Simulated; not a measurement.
# Hf3Br: a trial structure relaxed

Aim: relax Hf3Br from this start, Li3N type (P6/mmm, No. 191), and see where it ends.

Method: DFT PBE, scalar-relativistic, plane waves, PAW.

## (1) The starting structure

It takes space group P6/mmm (No. 191, hexagonal). Conventional cell: a = 4.660 Å, b = 4.660 Å, c = 4.918 Å, α = 90.00°, β = 90.00°, γ = 120.00°. Hf (site symmetry 6/mmm) has 2 Br at 2.46 Å as nearest neighbours. Hf (site symmetry -6m2) has 3 Hf at 2.69 Å and 3 Br at 2.69 Å as nearest neighbours. Around Br (site symmetry 6/mmm) lie 8 Hf at 2.46 to 2.69 Å.

As a file:

```xyz
4
Lattice="4.6596 0.0000 0.0000 -2.3298 4.0353 0.0000 0.0000 0.0000 4.9177" Properties=species:S:1:pos:R:3 pbc="T T T"
Hf    0.0000    0.0000    2.4589
Hf    0.0000    2.6902    0.0000
Hf    2.3298    1.3451    0.0000
Br    0.0000    0.0000    0.0000
```

## (2) Probe: one point at the start

input.yaml

```yaml
crystal:
  lattice:
    - [4.6595787878, 0.0, 0.0]
    - [-2.3297893939, 4.0353136012, 0.0]
    - [0.0, 0.0, 4.917701881]
  atoms:
    - { symbol: Hf, position: [0.0, 0.0, 0.5] }
    - { symbol: Hf, position: [0.3333333333, 0.6666666667, 0.0] }
    - { symbol: Hf, position: [0.6666666667, 0.3333333333, 0.0] }
    - { symbol: Br, position: [0.0, 0.0, 0.0] }
basis:
  ecutwfc: 420
kpoints:
  mp_grid: { grid: [6, 6, 4] }
hamiltonian:
  xc: pbe
scf:
  occupations: { method: gaussian, width: 0.1 }
  lower_state_search: "off"
output:
  forces: true
  stress: true
  eigenvalues: true
```

Run with:

```
dft run input.yaml --threads 1 --pin off --max-ram 2560MiB --backend cpu --events-out ev --progress --plain --runs-dir out
```

Standard output, cut to the lines that bear on the results:

```text
[...]
SCF converged after 10 iterations
Free energy (F): -49942.208037 eV
[...]
E sigma→0 (E₀):  -49942.193451 eV
Entropy (-TS):   -0.029173 eV (-7.293 meV/atom)
Fermi energy:    16.671725 eV
[...]
--- Forces (eV/Å), atoms counted from 1 ---
  atom   1  Hf     0.00000000     0.00000000     0.00000000
  atom   2  Hf     0.00000000    -0.00000000     0.00000000
  atom   3  Hf    -0.00000000     0.00000000     0.00000000
  atom   4  Br    -0.00000000     0.00000000     0.00000000
[...]
--- Stress (GPa, compression-positive) ---
       16.055130       0.000000       0.000000
        0.000000      16.055130       0.000000
        0.000000       0.000000       3.614741
  P = ⅓ Tr σ = 11.9083 GPa (119.083 kbar)
--- Band table (eV; the first three rows and the last of 21) ---
[...]
```

Wall time 6.5 s (1 thread of Arm Neoverse V2, shared host); peak memory 0.38 GiB.

The probe gives pressure 11.9 GPa, largest force 0.00 eV/Å, gap on this mesh none (metal). With stress or forces this large, a rough relaxation on a coarse mesh goes ahead of the careful one.

(Continued in part 2 of 3.)
